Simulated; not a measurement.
Born–Oppenheimer molecular dynamics of a periodic cell of 28 atoms, Si$_{9}$O$_{16}$F$_{3}$ (surface SiO2(110), adsorbate SiF3, incident energy 0.1 eV, 0° from the normal). It starts from an unrelaxed structure (largest force component 5.43 eV/Å).

Method: DFT LDA, scalar-relativistic, plane waves, PAW. Settings: accuracy low, PAW set soft_1, cutoff 420 eV, k mesh 2x2x1, fermi-dirac smearing 0.05 eV, spin collinear.

```json
{
 "ensemble": "NVE (velocity Verlet)",
 "time step": "1 fs",
 "steps asked": "70",
 "starting velocities": "zero, but for any typed in the input",
 "atoms held": "1, 2, 4, 6, 13, 14, 16, 18",
 "seed": "186766"
}
```

Frames 1 fs apart, positions in Å, forces in eV/Å.

Velocities at 60.0 fs (Å/ps):

```
Si 0.00 0.00 0.00
Si 0.00 0.00 0.00
O -0.02 1.12 -12.76
O 0.00 0.00 0.00
O -0.01 0.20 7.81
O 0.00 0.00 0.00
Si -0.05 -0.77 4.59
Si -0.02 -0.26 11.21
O -0.09 -3.59 4.38
O 4.41 0.01 17.28
O -0.21 0.48 -8.17
O -4.45 -0.01 17.27
Si 0.00 0.00 0.00
Si 0.00 0.00 0.00
O -0.02 -1.04 -12.25
O 0.00 0.00 0.00
O -0.02 -0.20 7.79
O 0.00 0.00 0.00
Si -0.05 0.77 4.28
Si -0.16 -0.06 10.91
O -0.16 3.19 3.98
O 4.15 0.04 13.25
O -0.20 0.70 -6.94
O -4.33 0.03 13.46
Si 0.25 -0.07 -14.29
F 2.49 5.55 -21.41
F -6.25 -0.93 -22.13
F 4.65 -4.81 -21.03
```

```xyz
28
Lattice="5.9076 0.0000 0.0000 0.0000 5.3310 0.0000 0.0000 0.0000 17.7620" Properties=species:S:1:pos:R:3:forces:R:3 time_fs=60.0 energy_less_start_eV=-3.468 T=1377
Si 0.000 0.000 1.000 0.00 0.18 6.41
Si 2.954 1.333 1.000 0.00 0.04 1.36
O 0.000 0.032 2.726 0.00 -0.57 0.58
O 1.146 1.333 1.000 -1.47 0.03 -3.28
O 2.954 0.003 1.993 0.00 0.02 -1.41
O 4.762 1.333 1.000 1.46 0.03 -3.28
Si 2.953 -0.017 4.443 -0.02 0.04 -2.14
Si -0.001 1.328 4.086 0.00 0.16 0.61
O 2.955 -0.079 6.013 -0.02 -0.25 1.47
O 4.064 1.333 3.982 0.78 -0.01 0.67
O -0.004 -0.108 5.101 -0.01 1.69 0.68
O 1.841 1.333 3.983 -0.78 -0.01 0.68
Si 0.000 2.666 1.000 0.00 -0.18 6.49
Si 2.954 3.998 1.000 0.00 -0.04 1.48
O 0.000 2.636 2.737 0.00 0.55 0.52
O 1.146 3.998 1.000 -1.63 -0.02 -3.04
O 2.953 2.663 1.996 0.00 -0.01 -1.43
O 4.762 3.998 1.000 1.63 -0.02 -3.04
Si 2.953 2.681 4.432 -0.01 -0.03 -2.23
Si -0.003 4.003 3.992 0.00 -0.22 -0.92
O 2.954 2.732 6.003 -0.04 0.22 1.49
O 4.053 3.998 3.916 0.78 0.02 0.35
O -0.004 2.786 5.125 -0.01 -1.55 0.59
O 1.852 3.998 3.920 -0.80 0.02 0.34
Si 0.000 3.968 7.329 0.03 -0.12 -1.55
F 0.485 5.246 8.002 0.74 1.78 -0.46
F -1.357 3.766 7.986 -1.83 -0.27 -0.51
F 0.846 2.897 8.001 1.21 -1.46 -0.43
28
Lattice="5.9076 0.0000 0.0000 0.0000 5.3310 0.0000 0.0000 0.0000 17.7620" Properties=species:S:1:pos:R:3:forces:R:3 time_fs=61.0 energy_less_start_eV=-3.537 T=1404
Si 0.000 0.000 1.000 0.00 0.18 6.39
Si 2.954 1.333 1.000 0.00 0.04 1.47
O 0.000 0.032 2.713 0.00 -0.60 1.00
O 1.146 1.333 1.000 -1.42 0.03 -3.35
O 2.953 0.003 2.000 0.00 0.02 -1.48
O 4.762 1.333 1.000 1.42 0.03 -3.35
Si 2.953 -0.018 4.447 -0.02 0.05 -2.05
Si -0.001 1.328 4.097 0.00 0.19 0.22
O 2.955 -0.083 6.018 -0.02 -0.26 1.46
O 4.069 1.333 3.999 0.65 -0.01 0.56
O -0.004 -0.107 5.093 -0.01 1.79 1.01
O 1.836 1.333 4.000 -0.66 -0.01 0.58
Si 0.000 2.666 1.000 0.00 -0.18 6.49
Si 2.954 3.998 1.000 0.00 -0.04 1.59
O 0.000 2.635 2.724 0.00 0.57 0.92
O 1.146 3.998 1.000 -1.59 -0.02 -3.11
O 2.953 2.662 2.003 0.00 -0.01 -1.49
O 4.762 3.998 1.000 1.59 -0.02 -3.11
Si 2.953 2.682 4.436 -0.01 -0.03 -2.14
Si -0.003 4.003 4.003 0.01 -0.23 -1.59
O 2.954 2.735 6.007 -0.04 0.23 1.47
O 4.058 3.998 3.929 0.64 0.02 0.26
O -0.005 2.786 5.118 -0.01 -1.67 0.89
O 1.847 3.998 3.933 -0.66 0.02 0.24
Si 0.000 3.968 7.315 0.03 -0.14 -1.37
F 0.488 5.252 7.980 0.66 1.60 -0.49
F -1.363 3.765 7.964 -1.60 -0.24 -0.54
F 0.851 2.892 7.980 1.06 -1.29 -0.46
28
Lattice="5.9076 0.0000 0.0000 0.0000 5.3310 0.0000 0.0000 0.0000 17.7620" Properties=species:S:1:pos:R:3:forces:R:3 time_fs=62.0 energy_less_start_eV=-3.589 T=1424
Si 0.000 0.000 1.000 0.00 0.17 6.34
Si 2.954 1.333 1.000 0.00 0.04 1.56
O 0.000 0.033 2.701 0.00 -0.61 1.40
O 1.146 1.333 1.000 -1.38 0.03 -3.42
O 2.953 0.003 2.007 0.00 0.01 -1.53
O 4.762 1.333 1.000 1.37 0.03 -3.42
Si 2.953 -0.018 4.451 -0.02 0.05 -1.90
Si -0.001 1.328 4.109 0.00 0.23 -0.15
O 2.955 -0.087 6.024 -0.03 -0.28 1.38
O 4.074 1.333 4.017 0.51 -0.01 0.45
O -0.005 -0.105 5.085 -0.01 1.84 1.33
O 1.831 1.333 4.018 -0.51 -0.01 0.47
Si 0.000 2.666 1.000 0.00 -0.17 6.45
Si 2.954 3.998 1.000 0.00 -0.04 1.68
O 0.000 2.634 2.713 0.00 0.59 1.31
O 1.146 3.998 1.000 -1.55 -0.02 -3.16
O 2.953 2.662 2.010 0.00 -0.01 -1.54
O 4.762 3.998 1.000 1.55 -0.02 -3.17
Si 2.953 2.683 4.439 -0.01 -0.04 -1.99
Si -0.003 4.003 4.013 0.01 -0.23 -2.22
O 2.954 2.738 6.012 -0.05 0.24 1.38
O 4.062 3.998 3.943 0.49 0.02 0.16
O -0.005 2.785 5.112 -0.01 -1.75 1.18
O 1.842 3.998 3.947 -0.51 0.02 0.14
Si 0.000 3.968 7.300 0.03 -0.16 -1.14
F 0.491 5.259 7.958 0.57 1.38 -0.53
F -1.371 3.764 7.941 -1.34 -0.20 -0.58
F 0.857 2.886 7.958 0.90 -1.09 -0.51
28
Lattice="5.9076 0.0000 0.0000 0.0000 5.3310 0.0000 0.0000 0.0000 17.7620" Properties=species:S:1:pos:R:3:forces:R:3 time_fs=63.0 energy_less_start_eV=-3.623 T=1438
Si 0.000 0.000 1.000 0.00 0.17 6.27
Si 2.954 1.333 1.000 0.00 0.04 1.63
O 0.000 0.033 2.690 0.00 -0.63 1.79
O 1.146 1.333 1.000 -1.33 0.03 -3.48
O 2.953 0.004 2.012 0.00 0.01 -1.55
O 4.762 1.333 1.000 1.32 0.03 -3.48
Si 2.953 -0.019 4.454 -0.01 0.05 -1.68
Si -0.001 1.328 4.120 -0.01 0.26 -0.50
O 2.955 -0.091 6.030 -0.03 -0.29 1.25
O 4.079 1.333 4.035 0.34 -0.01 0.34
O -0.005 -0.102 5.079 -0.01 1.83 1.62
O 1.825 1.333 4.036 -0.35 0.00 0.35
Si 0.000 2.666 1.000 0.00 -0.17 6.40
Si 2.954 3.998 1.000 0.00 -0.04 1.75
O 0.000 2.634 2.702 0.00 0.60 1.68
O 1.146 3.998 1.000 -1.51 -0.03 -3.22
O 2.953 2.662 2.015 0.00 -0.01 -1.55
O 4.762 3.998 1.000 1.51 -0.03 -3.22
Si 2.953 2.684 4.442 -0.01 -0.04 -1.78
Si -0.003 4.003 4.022 0.01 -0.22 -2.77
O 2.953 2.742 6.019 -0.05 0.25 1.24
O 4.067 3.998 3.956 0.33 0.02 0.06
O -0.005 2.784 5.106 -0.01 -1.78 1.46
O 1.837 3.998 3.961 -0.35 0.02 0.04
Si 0.001 3.968 7.284 0.03 -0.17 -0.88
F 0.494 5.267 7.936 0.47 1.14 -0.58
F -1.379 3.763 7.918 -1.04 -0.16 -0.62
F 0.863 2.879 7.937 0.72 -0.88 -0.56
28
Lattice="5.9076 0.0000 0.0000 0.0000 5.3310 0.0000 0.0000 0.0000 17.7620" Properties=species:S:1:pos:R:3:forces:R:3 time_fs=64.0 energy_less_start_eV=-3.642 T=1445
Si 0.000 0.000 1.000 0.00 0.16 6.19
Si 2.954 1.333 1.000 0.00 0.04 1.67
O 0.000 0.033 2.680 0.00 -0.63 2.14
O 1.146 1.333 1.000 -1.29 0.03 -3.53
O 2.953 0.004 2.017 0.00 0.01 -1.54
O 4.762 1.333 1.000 1.28 0.03 -3.53
Si 2.953 -0.020 4.456 -0.01 0.06 -1.43
Si -0.001 1.328 4.131 -0.01 0.30 -0.82
O 2.955 -0.095 6.038 -0.04 -0.30 1.07
O 4.085 1.333 4.054 0.17 0.00 0.21
O -0.005 -0.098 5.073 -0.01 1.74 1.87
O 1.820 1.333 4.054 -0.18 0.00 0.23
Si 0.000 2.666 1.000 0.00 -0.16 6.32
Si 2.954 3.998 1.000 0.00 -0.04 1.79
O 0.000 2.634 2.692 0.00 0.61 2.02
O 1.146 3.998 1.000 -1.47 -0.03 -3.26
O 2.953 2.662 2.020 0.00 -0.01 -1.54
O 4.762 3.998 1.000 1.46 -0.03 -3.26
Si 2.953 2.684 4.444 -0.01 -0.05 -1.52
Si -0.003 4.003 4.031 0.01 -0.20 -3.23
O 2.953 2.746 6.025 -0.06 0.26 1.04
O 4.073 3.998 3.970 0.16 0.02 -0.05
O -0.005 2.781 5.101 -0.01 -1.76 1.70
O 1.832 3.998 3.975 -0.18 0.02 -0.06
Si 0.001 3.967 7.269 0.04 -0.18 -0.61
F 0.498 5.275 7.914 0.37 0.87 -0.64
F -1.388 3.762 7.895 -0.73 -0.11 -0.66
F 0.869 2.873 7.915 0.52 -0.65 -0.62
28
Lattice="5.9076 0.0000 0.0000 0.0000 5.3310 0.0000 0.0000 0.0000 17.7620" Properties=species:S:1:pos:R:3:forces:R:3 time_fs=65.0 energy_less_start_eV=-3.647 T=1447
Si 0.000 0.000 1.000 0.00 0.15 6.10
Si 2.954 1.333 1.000 0.00 0.04 1.69
O -0.001 0.033 2.671 0.00 -0.63 2.46
O 1.146 1.333 1.000 -1.25 0.04 -3.56
O 2.953 0.004 2.021 0.00 0.01 -1.51
O 4.762 1.333 1.000 1.25 0.04 -3.56
Si 2.953 -0.021 4.458 -0.01 0.06 -1.13
Si -0.001 1.328 4.142 -0.01 0.34 -1.10
O 2.955 -0.099 6.046 -0.04 -0.32 0.85
O 4.090 1.333 4.072 -0.03 0.01 0.09
O -0.005 -0.092 5.069 -0.01 1.57 2.08
O 1.814 1.333 4.073 0.01 0.01 0.11
Si 0.000 2.666 1.000 0.00 -0.16 6.24
Si 2.954 3.998 1.000 0.00 -0.04 1.81
O 0.000 2.635 2.684 0.00 0.61 2.34
O 1.146 3.998 1.000 -1.43 -0.03 -3.30
O 2.953 2.661 2.023 0.00 -0.01 -1.50
O 4.762 3.998 1.000 1.43 -0.03 -3.30
Si 2.953 2.685 4.445 -0.01 -0.06 -1.23
Si -0.003 4.002 4.038 0.01 -0.17 -3.58
O 2.953 2.749 6.033 -0.07 0.27 0.81
O 4.078 3.998 3.983 -0.02 0.01 -0.15
O -0.006 2.777 5.098 -0.01 -1.66 1.91
O 1.826 3.998 3.989 -0.02 0.02 -0.17
Si 0.001 3.967 7.253 0.04 -0.18 -0.34
F 0.502 5.283 7.891 0.26 0.60 -0.69
F -1.397 3.760 7.872 -0.40 -0.06 -0.70
F 0.876 2.865 7.893 0.33 -0.42 -0.67
28
Lattice="5.9076 0.0000 0.0000 0.0000 5.3310 0.0000 0.0000 0.0000 17.7620" Properties=species:S:1:pos:R:3:forces:R:3 time_fs=66.0 energy_less_start_eV=-3.642 T=1445
Si 0.000 0.000 1.000 0.00 0.15 6.01
Si 2.954 1.333 1.000 0.00 0.04 1.68
O -0.001 0.032 2.664 0.00 -0.63 2.73
O 1.146 1.333 1.000 -1.22 0.04 -3.59
O 2.953 0.004 2.023 0.00 0.00 -1.45
O 4.762 1.333 1.000 1.22 0.04 -3.59
Si 2.953 -0.021 4.459 -0.01 0.07 -0.81
Si -0.001 1.328 4.153 -0.01 0.38 -1.36
O 2.955 -0.104 6.054 -0.05 -0.33 0.61
O 4.096 1.333 4.091 -0.23 0.01 -0.05
O -0.006 -0.086 5.066 -0.01 1.31 2.24
O 1.808 1.333 4.091 0.21 0.02 -0.02
Si 0.000 2.666 1.000 0.00 -0.15 6.16
Si 2.954 3.998 1.000 0.00 -0.04 1.80
O 0.000 2.636 2.677 0.00 0.60 2.61
O 1.146 3.998 1.000 -1.40 -0.03 -3.32
O 2.953 2.661 2.026 0.00 0.00 -1.43
O 4.762 3.998 1.000 1.40 -0.03 -3.32
Si 2.953 2.686 4.446 -0.01 -0.07 -0.92
Si -0.004 4.002 4.044 0.02 -0.13 -3.81
O 2.952 2.754 6.041 -0.08 0.28 0.55
O 4.083 3.998 3.997 -0.19 0.01 -0.25
O -0.006 2.772 5.095 -0.01 -1.49 2.07
O 1.820 3.998 4.002 0.15 0.02 -0.27
Si 0.002 3.967 7.237 0.04 -0.18 -0.09
F 0.505 5.292 7.868 0.14 0.32 -0.74
F -1.406 3.759 7.848 -0.08 -0.02 -0.73
F 0.882 2.858 7.870 0.13 -0.19 -0.71
28
Lattice="5.9076 0.0000 0.0000 0.0000 5.3310 0.0000 0.0000 0.0000 17.7620" Properties=species:S:1:pos:R:3:forces:R:3 time_fs=67.0 energy_less_start_eV=-3.628 T=1440
Si 0.000 0.000 1.000 0.00 0.14 5.93
Si 2.954 1.333 1.000 0.00 0.04 1.65
O -0.001 0.030 2.659 0.00 -0.62 2.96
O 1.146 1.333 1.000 -1.21 0.04 -3.60
O 2.953 0.004 2.025 0.00 0.00 -1.37
O 4.762 1.333 1.000 1.20 0.04 -3.60
Si 2.953 -0.022 4.460 -0.01 0.09 -0.48
Si -0.002 1.329 4.163 -0.02 0.41 -1.59
O 2.954 -0.109 6.063 -0.06 -0.35 0.36
O 4.101 1.333 4.109 -0.43 0.02 -0.18
O -0.006 -0.079 5.064 -0.02 0.98 2.35
O 1.803 1.333 4.110 0.41 0.02 -0.15
Si 0.000 2.666 1.000 0.00 -0.14 6.08
Si 2.954 3.998 1.000 0.00 -0.04 1.77
O 0.000 2.637 2.671 0.00 0.59 2.84
O 1.146 3.998 1.000 -1.38 -0.03 -3.34
O 2.953 2.661 2.028 0.00 0.00 -1.35
O 4.762 3.998 1.000 1.37 -0.03 -3.34
Si 2.953 2.686 4.447 -0.01 -0.08 -0.59
Si -0.004 4.001 4.049 0.02 -0.07 -3.94
O 2.952 2.758 6.049 -0.10 0.30 0.28
O 4.089 3.998 4.010 -0.35 0.01 -0.35
O -0.006 2.766 5.094 -0.02 -1.25 2.18
O 1.815 3.998 4.016 0.32 0.01 -0.37
Si 0.002 3.966 7.220 0.05 -0.17 0.14
F 0.509 5.301 7.845 0.04 0.04 -0.78
F -1.416 3.757 7.824 0.24 0.03 -0.75
F 0.889 2.850 7.847 -0.06 0.04 -0.75
```

Of the whole run (70 fs, mean temperature of the second half 1030 K): The conserved energy stayed within 0.24 meV per atom of its start (net change -0.19 meV per atom), so the integration is sound. A run of 0.07 ps of so small a system gives no equilibrium averages. Limits of this set-up: coarse k mesh, thin slab, slab without dipole correction, PAW files made for another functional, low accuracy level.

Run time: 38 min on 2 threads of AMD EPYC 7R13 Processor (Zen 3), with other jobs on the host, peak memory 1.6 GiB.
